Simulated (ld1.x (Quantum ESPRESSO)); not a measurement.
**Pseudopotential generation for Se: TM, PBE**

Do these settings give a usable potential? It is generated, then checked for transferability, scattering, ghosts and hardness.

Program: ld1.x (Quantum ESPRESSO) 7.5. Reference atom: PBE, scalar-relativistic, spherical and spin-unpolarised. All values are calculated.

### 1 Settings

The settings as typed:

- element: selenium (Se, Z = 34)
- type: norm-conserving Troullier–Martins (Kleinman–Bylander form)
- frozen core: [Ne]
- valence charge: 24
- reference configuration: 3s2 3p6 3d10 4s2 4p4
- partial waves: 3s (bound): rc 0.95 bohr; 3p (bound): rc 0.50 bohr; 3d (bound): rc 0.95 bohr
- occupied shells without a wave: 4p, 4s
- local potential: the d channel
- core correction: not asked for

The outer shells as boxes (Hund's rule for the drawing; the calculation is spin-unpolarised):

```
[Ne] core
3s [↑↓]
3p [↑↓][↑↓][↑↓]
3d [↑↓][↑↓][↑↓][↑↓][↑↓]
4s [↑↓]
4p [↑↓][↑ ][↑ ]
```

An earlier all-electron run gives the scale for the radii.

All-electron outer shells of the reference configuration (PBE, scalar-relativistic, ld1.x):

```csv
shell,level (eV),outermost node (bohr),outermost maximum (bohr)
2s,-1607.20,0.06,0.17
2p,-1413.61,–,0.13
3s,-213.51,0.24,0.50
3p,-152.98,0.21,0.50
3d,-53.12,–,0.45
4s,-17.29,0.70,1.51
4p,-6.51,0.74,1.82
```

### 2 Generation

The input, Se.in:

```
 &input
   title='Se', zed=34., rel=1, dft='PBE', iswitch=3,
   config='[Ar] 3d10 4s2 4p4',
   nld=3, rlderiv=1.05, eminld=-18.0, emaxld=5.0, deld=0.04
 /
 &inputp
   pseudotype=2, tm=.true., lloc=2,
   nlcc=.false.,
   file_pseudopw='Se.UPF', file_wfcaegen='ae.wfc', file_wfcncgen='nc.wfc', file_beta='beta', file_chi='chi'
 /
3
3S  1  0   2.00   0.00  0.95  0.95  0.0
3P  2  1   6.00   0.00  0.50  0.50  0.0
3D  3  2  10.00   0.00  0.95  0.95  0.0
 &test
   configts(1)='3s2 3p6 3d10 4s2 4p4'
 /
```

On the command line:

```sh
ld1.x < Se.in > Se.out
```

Output in Se.out (without the banner and most projector matrices):

```text
     Program LD1 v.7.5
     --------------------------- All-electron run ----------------------------

     Se
     scalar relativistic calculation

     atomic number is 34.00
     dft =PBE   lsd =0 sic =0 latt =0  beta=0.20 tr2=1.0E-14
     Exchange-correlation= PBE
                           (   1   4   3   4   0   0   0)
     mesh =1211 r(mesh) =  99.34906 a.u. xmin = -7.00 dx = 0.01250
     1 Ry =  13.60569312 eV, c = 137.03599908

     n l     nl                  e(Ry)          e(Ha)          e(eV)
     1 0     1S 1( 2.00)      -919.1109      -459.5554    -12505.1404
     2 0     2S 1( 2.00)      -118.1270       -59.0635     -1607.1992
     2 1     2P 1( 6.00)      -103.8987       -51.9494     -1413.6139
     3 0     3S 1( 2.00)       -15.6929        -7.8465      -213.5132
     3 1     3P 1( 6.00)       -11.2438        -5.6219      -152.9802
     3 2     3D 1(10.00)        -3.9046        -1.9523       -53.1252
     4 0     4S 1( 2.00)        -1.2706        -0.6353       -17.2871
     4 1     4P 1( 4.00)        -0.4786        -0.2393        -6.5114

     final scf error:  7.2E-15 reached in  37 iterations

     Etot =   -4859.930912 Ry,   -2429.965456 Ha,  -66122.728588 eV

     Ekin =    4959.210068 Ry,    2479.605034 Ha,   67473.490323 eV
     Encl =  -11716.142983 Ry,   -5858.071491 Ha, -159406.246009 eV
     Eh   =    2072.608841 Ry,    1036.304420 Ha,   28199.279851 eV
     Exc  =    -175.606838 Ry,     -87.803419 Ha,   -2389.252753 eV

     normalization and overlap integrals

     s(1S/1S) =  1.000000  <r> =   0.0441  <r2> =    0.0026  r(max) =   0.0287
     s(2S/2S) =  1.000000  <r> =   0.1959  <r2> =    0.0453  r(max) =   0.1651
     s(2P/2P) =  1.000000  <r> =   0.1711  <r2> =    0.0359  r(max) =   0.1318
     s(3S/3S) =  1.000000  <r> =   0.5740  <r2> =    0.3794  r(max) =   0.5021
     s(3P/3P) =  1.000000  <r> =   0.5896  <r2> =    0.4078  r(max) =   0.5021
     s(3D/3D) =  1.000000  <r> =   0.6306  <r2> =    0.4978  r(max) =   0.4544
     s(4S/4S) =  1.000000  <r> =   1.7954  <r2> =    3.7077  r(max) =   1.5085
     s(4P/4P) =  1.000000  <r> =   2.3024  <r2> =    6.2781  r(max) =   1.8196

     ------------------------ End of All-electron run ------------------------

     --------------------- Generating NC pseudopotential ---------------------

      Generating local pot.: lloc=2, matching radius rcloc =   0.9500

      Wfc   3S  rcut= 0.950  Using Troullier-Martins method

      Wfc   3P  rcut= 0.496  Using Troullier-Martins method

     ------------------- End of pseudopotential generation -------------------

     [... the all-electron block is printed once more ...]


     Computing logarithmic derivative in   1.05644

       Warning: n=1, l=0 expected 0 nodes, found 1
       Setting wfc to zero for this iteration
       (This warning will only be printed once per wavefunction)

       Warning: n=2, l=0 expected 1 nodes, found 2
       Setting wfc to zero for this iteration
       (This warning will only be printed once per wavefunction)

     Computing logarithmic derivative in   1.05644
     Computing the partial wave expansion
     R is outside the sphere for l=    0 j= 0.00
     R is outside the sphere for l=    1 j= 0.00
       no projector for channel:   2

     ---------------------- Testing the pseudopotential ----------------------

     Se
     scalar relativistic calculation

     atomic number is 34.00   valence charge is 24.00
     dft =PBE   lsd =0 sic =0 latt =0  beta=0.20 tr2=1.0E-14
     mesh =1211 r(mesh) =  99.34906 xmin = -7.00 dx = 0.01250

     n l     nl             e AE (Ry)        e PS (Ry)    De AE-PS (Ry)
     1 0     3S   1( 2.00)      -15.69293      -15.71571        0.02278  !
     2 1     3P   1( 6.00)      -11.24384      -11.26490        0.02106  !
     3 2     3D   1(10.00)       -3.90463       -3.92401        0.01938  !
     2 0     4S   1( 2.00)       -1.27058       -1.70980        0.43922  !
     3 1     4P   1( 4.00)       -0.47858       -0.44801       -0.03057  !

     eps = 5.7E-16  iter = 25

     Etot =   -4859.930912 Ry,   -2429.965456 Ha,  -66122.728588 eV
     Etotps =  -758.928720 Ry,    -379.464360 Ha,  -10325.751267 eV

     Ekin =     452.806274 Ry,     226.403137 Ha,    6160.743202 eV
     Encl =   -1913.165667 Ry,    -956.582834 Ha,  -26029.944965 eV
     Ehrt =     633.362168 Ry,     316.681084 Ha,    8617.331299 eV
     Ecxc =     -58.454966 Ry,     -29.227483 Ha,    -795.320328 eV
     Epseu=     126.523471 Ry,      63.261736 Ha,    1721.439525 eV

     ---------------------- End of pseudopotential test ----------------------
```

Run time: 2.6 s. Hardware: 1 thread, shared host. (Generation and the later configuration tests together.)

Partial waves on a coarse radial grid (AE all-electron, PS pseudo):

| r (bohr) | 3d AE | 3d PS |
| --- | --- | --- |
| 0.047 | 0.0383 | 0.0064 |
| 0.095 | 0.1943 | 0.0508 |
| 0.142 | 0.4183 | 0.1569 |
| 0.190 | 0.6578 | 0.3356 |
| 0.237 | 0.8646 | 0.5639 |
| 0.285 | 1.0302 | 0.8177 |
| 0.332 | 1.1444 | 1.0475 |
| 0.380 | 1.2154 | 1.2289 |
| 0.427 | 1.2471 | 1.3368 |
| 0.475 | 1.2484 | 1.3749 |
| 0.522 | 1.2270 | 1.3546 |
| 0.570 | 1.1882 | 1.2941 |
| 0.617 | 1.1390 | 1.2146 |
| 0.665 | 1.0815 | 1.1274 |
| 0.712 | 1.0210 | 1.0447 |
| 0.760 | 0.9574 | 0.9670 |
| 0.807 | 0.8949 | 0.8977 |
| 0.855 | 0.8322 | 0.8327 |
| 0.902 | 0.7727 | 0.7727 |
| 0.950 | 0.7145 | 0.7145 |
| 0.997 | 0.6603 | 0.6603 |
| 1.045 | 0.6080 | 0.6080 |
| 1.092 | 0.5600 | 0.5600 |
| 1.140 | 0.5143 | 0.5143 |
| 1.187 | 0.4725 | 0.4725 |
| 1.235 | 0.4330 | 0.4330 |

### 3 Testing the new file in other configurations

The input, Se.test.in:

```
 &input
   title='Se', zed=34., rel=1, dft='PBE', iswitch=2,
   config='[Ar] 3d10 4s2 4p4'
 /
 &test
   file_pseudo='Se.UPF', nconf=8,
   configts(1)='3s2 3p6 3d10 4s2 4p4',
   configts(2)='3s2 3p6 3d10 4s2 4p3',
   configts(3)='3s2 3p6 3d10 4s2 4p2',
   configts(4)='3s2 3p6 3d10 4s2 4p1',
   configts(5)='3s2 3p6 3d9 4s2 4p5',
   configts(6)='3s2 3p6 3d10 4s2 4p3.5',
   configts(7)='3s2 3p6 3d10 4s1 4p4',
   configts(8)='3s2 3p6 3d10 4s2 4p0'
 /
```

On the command line:

```sh
ld1.x < Se.test.in > Se.test.out
```

Se.test.out, the pseudopotential blocks, each with the warnings that came before it:

```text
     Warning: n=1, l=0 expected 0 nodes, found 1
     Warning: n=2, l=0 expected 1 nodes, found 2
     ---------------------- Testing the pseudopotential ----------------------

     Se
     scalar relativistic calculation

     atomic number is 34.00   valence charge is 24.00
     dft =PBE   lsd =0 sic =0 latt =0  beta=0.20 tr2=1.0E-14
     mesh =1211 r(mesh) =  99.34906 xmin = -7.00 dx = 0.01250

     n l     nl             e AE (Ry)        e PS (Ry)    De AE-PS (Ry)
     1 0     3S   1( 2.00)      -15.69293      -15.71571        0.02278  !
     2 1     3P   1( 6.00)      -11.24384      -11.26490        0.02106  !
     3 2     3D   1(10.00)       -3.90463       -3.92401        0.01938  !
     2 0     4S   1( 2.00)       -1.27058       -1.70980        0.43922  !
     3 1     4P   1( 4.00)       -0.47858       -0.44801       -0.03057  !

     eps = 6.1E-16  iter = 25

     Etot =   -4859.930912 Ry,   -2429.965456 Ha,  -66122.728588 eV
     Etotps =  -758.928720 Ry,    -379.464360 Ha,  -10325.751267 eV

     Ekin =     452.806274 Ry,     226.403137 Ha,    6160.743202 eV
     Encl =   -1913.165667 Ry,    -956.582834 Ha,  -26029.944965 eV
     Ehrt =     633.362168 Ry,     316.681084 Ha,    8617.331300 eV
     Ecxc =     -58.454966 Ry,     -29.227483 Ha,    -795.320328 eV
     Epseu=     126.523471 Ry,      63.261736 Ha,    1721.439525 eV

     ---------------------- End of pseudopotential test ----------------------

     ---------------------- Testing the pseudopotential ----------------------

     Se
     [...]
     n l     nl             e AE (Ry)        e PS (Ry)    De AE-PS (Ry)
     1 0     3S   1( 2.00)      -16.46489      -16.46299       -0.00190
     2 1     3P   1( 6.00)      -12.01567      -12.01413       -0.00155
     3 2     3D   1(10.00)       -4.67522       -4.67313       -0.00208
     2 0     4S   1( 2.00)       -1.97407       -2.42458        0.45051  !
     3 1     4P   1( 3.00)       -1.13236       -1.08593       -0.04642  !

     eps = 7.7E-15  iter = 23

     Etot =   -4859.133820 Ry,   -2429.566910 Ha,  -66111.883602 eV
     Etotps =  -758.170097 Ry,    -379.085049 Ha,  -10315.429676 eV
     dEtot_ae =       0.797092 Ry
     dEtot_ps =       0.758623 Ry,   Delta E=       0.038469 Ry

     [...]
     ---------------------- End of pseudopotential test ----------------------

     ---------------------- Testing the pseudopotential ----------------------

     Se
     [...]
     n l     nl             e AE (Ry)        e PS (Ry)    De AE-PS (Ry)
     1 0     3S   1( 2.00)      -17.36497      -17.33203       -0.03294  !
     2 1     3P   1( 6.00)      -12.91542      -12.88593       -0.02948  !
     3 2     3D   1(10.00)       -5.57233       -5.54412       -0.02821  !
     2 0     4S   1( 2.00)       -2.76610       -3.23824        0.47214  !
     3 1     4P   1( 2.00)       -1.87154       -1.80804       -0.06351  !

     eps = 6.0E-15  iter = 24

     Etot =   -4857.638255 Ry,   -2428.819128 Ha,  -66091.535400 eV
     Etotps =  -756.728965 Ry,    -378.364482 Ha,  -10295.822074 eV
     dEtot_ae =       2.292657 Ry
     dEtot_ps =       2.199755 Ry,   Delta E=       0.092902 Ry

     [...]
     ---------------------- End of pseudopotential test ----------------------

     ---------------------- Testing the pseudopotential ----------------------

     Se
     [...]
     n l     nl             e AE (Ry)        e PS (Ry)    De AE-PS (Ry)
     1 0     3S   1( 2.00)      -18.37133      -18.29716       -0.07417  !
     2 1     3P   1( 6.00)      -13.92114      -13.85444       -0.06670  !
     3 2     3D   1(10.00)       -6.57383       -6.51077       -0.06306  !
     2 0     4S   1( 2.00)       -3.62504       -4.12438        0.49934  !
     3 1     4P   1( 1.00)       -2.67637       -2.59066       -0.08571  !

     eps = 5.7E-15  iter = 25

     Etot =   -4855.369484 Ry,   -2427.684742 Ha,  -66060.667194 eV
     Etotps =  -754.533922 Ry,    -377.266961 Ha,  -10265.956987 eV
     dEtot_ae =       4.561428 Ry
     dEtot_ps =       4.394798 Ry,   Delta E=       0.166630 Ry

     [...]
     ---------------------- End of pseudopotential test ----------------------

     BEWARE! Errors in PS-KS equations
     Warning: n=2, l=1 expected 0 nodes, found 1
     Warning: n=3, l=1 expected 1 nodes, found 2
     Warning: n=3, l=2 expected 0 nodes, found 1
     ---------------------- Testing the pseudopotential ----------------------

     Se
     [...]
     n l     nl             e AE (Ry)        e PS (Ry)    De AE-PS (Ry)
     1 0     3S   1( 2.00)      -16.58063      -25.37792        8.79729  !
     2 1     3P   1( 6.00)      -12.11407      -20.82213        8.70806  !
     3 2     3D   1( 9.00)       -4.75108      -13.37904        8.62795  !
     2 0     4S   1( 2.00)       -1.43513       -1.43513        0.00000
     3 1     4P   1( 5.00)       -0.57288       -0.85346        0.28057  !

     eps = 8.2E-15  iter = 38

     Etot =   -4856.133039 Ry,   -2428.066519 Ha,  -66071.055886 eV
     Etotps =  -733.450219 Ry,    -366.725110 Ha,   -9979.098605 eV
     dEtot_ae =       3.797874 Ry
     dEtot_ps =      25.478501 Ry,   Delta E=     -21.680627 Ry

     [...]
     ---------------------- End of pseudopotential test ----------------------

     ---------------------- Testing the pseudopotential ----------------------

     Se
     [...]
     n l     nl             e AE (Ry)        e PS (Ry)    De AE-PS (Ry)
     1 0     3S   1( 2.00)      -16.06094      -16.07185        0.01092  !
     2 1     3P   1( 6.00)      -11.61180      -11.62190        0.01010  !
     3 2     3D   1(10.00)       -4.27213       -4.28103        0.00890  !
     2 0     4S   1( 2.00)       -1.60936       -2.05252        0.44315  !
     3 1     4P   1( 3.50)       -0.79310       -0.75446       -0.03864  !

     eps = 2.1E-15  iter = 26

     Etot =   -4859.614169 Ry,   -2429.807084 Ha,  -66118.419074 eV
     Etotps =  -758.629252 Ry,    -379.314626 Ha,  -10321.676796 eV
     dEtot_ae =       0.316743 Ry
     dEtot_ps =       0.299468 Ry,   Delta E=       0.017275 Ry

     [...]
     ---------------------- End of pseudopotential test ----------------------

     ---------------------- Testing the pseudopotential ----------------------

     Se
     [...]
     n l     nl             e AE (Ry)        e PS (Ry)    De AE-PS (Ry)
     1 0     3S   1( 2.00)      -16.58631      -16.85340        0.26709  !
     2 1     3P   1( 6.00)      -12.13647      -12.37782        0.24135  !
     3 2     3D   1(10.00)       -4.79328       -5.02057        0.22729  !
     2 0     4S   1( 1.00)       -2.03685       -2.69748        0.66064  !
     3 1     4P   1( 4.00)       -1.18268       -1.17359       -0.00909  !

     eps = 1.0E-14  iter = 29

     Etot =   -4858.285861 Ry,   -2429.142930 Ha,  -66100.346523 eV
     Etotps =  -756.745959 Ry,    -378.372979 Ha,  -10296.053286 eV
     dEtot_ae =       1.645051 Ry
     dEtot_ps =       2.182761 Ry,   Delta E=      -0.537710 Ry

     [...]
     ---------------------- End of pseudopotential test ----------------------

     ---------------------- Testing the pseudopotential ----------------------

     Se
     [...]
     n l     nl             e AE (Ry)        e PS (Ry)    De AE-PS (Ry)
     1 0     3S   1( 2.00)      -19.47059      -19.34320       -0.12738  !
     2 1     3P   1( 6.00)      -15.01937      -14.90424       -0.11513  !
     3 2     3D   1(10.00)       -7.66598       -7.55720       -0.10878  !
     2 0     4S   1( 2.00)       -4.53649       -5.06756        0.53107  !
     3 1     4P   1( 0.00)       -3.53323       -3.41946       -0.11377  !

     eps = 6.5E-15  iter = 33

     Etot =   -4852.269044 Ry,   -2426.134522 Ha,  -66018.483566 eV
     Etotps =  -751.532250 Ry,    -375.766125 Ha,  -10225.117162 eV
     dEtot_ae =       7.661868 Ry
     dEtot_ps =       7.396470 Ry,   Delta E=       0.265398 Ry

     [...]
     ---------------------- End of pseudopotential test ----------------------
```

1 test gave no usable energy difference (3s2 3p6 3d9 4s2 4p5).

The tests as a table, with energies relative to 3s2 3p6 3d10 4s2 4p4.

| valence configuration | charge | ΔE all-electron (eV) | error AE − PS (meV) |
| --- | --- | --- | --- |
| 3s2 3p6 3d10 4s2 4p3 | +1 | 10.845 | +523 |
| 3s2 3p6 3d10 4s2 4p2 | +2 | 31.193 | +1264 |
| 3s2 3p6 3d10 4s2 4p1 | +3 | 62.061 | +2267 |
| 3s2 3p6 3d10 4s2 4p3.5 | +0.5 | 4.310 | +235 |
| 3s2 3p6 3d10 4s1 4p4 | +1 | 22.382 | -7316 |
| 3s2 3p6 3d10 4s2 4p0 | +4 | 104.245 | +3611 |

### 4 Does it scatter like the atom?

Taken from the files of the generation run. The phase is arctan(r·u′/u) with u = r·R, unwrapped, with energies in Ry. A pole is an energy at which the radial function vanishes at the test radius. The pseudo phase is shifted by a multiple of π to meet the all-electron one at the reference energy. Levels narrower than the energy grid can be missing from the poles. The last column is the largest difference on the grid between −1 and +1 Ry.

```tsv
channel	radius (bohr)	reference (Ry)	poles AE	poles PS	window around the reference with phases within 0.05 rad (Ry)	largest difference near zero (rad)
s	1.06	-15.69	-14.34	-14.36, 1.98	below -4.1	2.191
p	1.06	-11.24	-9.63	-9.62	below 2.0	0.035
d	1.06	-3.90	-2.01	-1.96	below 4.1	0.019
```

Phases (rad) along the scan:

| E (Ry) | s AE | s PS | d AE | d PS |
| --- | --- | --- | --- | --- |
| -18.00 | 0.940 | 0.938 | 1.333 | 1.335 |
| -17.04 | 0.309 | 0.286 | 1.325 | 1.327 |
| -16.08 | -1.054 | -1.072 | 1.315 | 1.318 |
| -15.12 | -1.456 | -1.461 | 1.305 | 1.308 |
| -14.16 | -1.588 | -1.590 | 1.293 | 1.297 |
| -13.20 | -1.656 | -1.657 | 1.279 | 1.283 |
| -12.24 | -1.699 | -1.700 | 1.262 | 1.267 |
| -11.28 | -1.731 | -1.732 | 1.241 | 1.246 |
| -10.32 | -1.757 | -1.759 | 1.214 | 1.221 |
| -9.36 | -1.780 | -1.783 | 1.179 | 1.186 |
| -8.40 | -1.802 | -1.808 | 1.128 | 1.136 |
| -7.44 | -1.825 | -1.833 | 1.047 | 1.057 |
| -6.48 | -1.847 | -1.861 | 0.893 | 0.904 |
| -5.52 | -1.872 | -1.895 | 0.510 | 0.518 |
| -4.56 | -1.899 | -1.937 | -0.491 | -0.508 |
| -3.60 | -1.929 | -1.997 | -1.225 | -1.233 |
| -2.64 | -1.965 | -2.091 | -1.483 | -1.482 |
| -1.68 | -2.007 | -2.279 | -1.605 | -1.598 |
| -0.72 | -2.058 | -2.815 | -1.680 | -1.668 |
| 0.24 | -2.123 | -4.005 | -1.735 | -1.718 |
| 1.20 | -2.207 | -4.543 | -1.781 | -1.759 |
| 2.16 | -2.318 | -4.739 | -1.824 | -1.795 |
| 3.12 | -2.470 | -4.845 | -1.867 | -1.830 |
| 4.08 | -2.679 | -4.922 | -1.914 | -1.865 |

### 5 Plane-wave convergence, by spherical Bessel functions

This step uses the generator's waves and projectors in a separate script. Basis: spherical Bessel functions vanishing at 20 bohr, q² up to the cutoff; potential fixed at the reference.

Even at 400 Ry an occupied level stays 17 mRy from its reference, so no cutoffs are read. The ghost test is not conclusive.

### 6 Outcome

| quantity | value |
| --- | --- |
| cutoffs | not determined |
| bound ghosts | not determined |
| largest miss of a reference level | 5976 meV (4s) |
| largest test error (AE − PS) | -7316 meV, for 3s2 3p6 3d10 4s1 4p4 (1 test unsolved) |
| largest phase difference near zero energy, channels read | 2.191 rad |

In words: Already in the reference configuration the 4s level is off by 5976 meV; it has no partial wave or projector of its own. By total energies transferability is poor: the largest error is 7316 meV on 22.4 eV, for 3s2 3p6 3d10 4s1 4p4. Of the tests 1 gave no usable energy difference, which is a warning in itself. Even at 400 Ry an occupied level stays 17 mRy from its reference, so no cutoffs are read. Ghosts could not be judged. Near zero energy the largest phase difference among the channels read is 2.19 rad, in the s channel. The pseudo curves have a pole with no partner nearby in the atom's: s at 1.98 Ry. At positive energy that is a spurious or a displaced resonance. All of this concerns the isolated atom, not yet a solid.
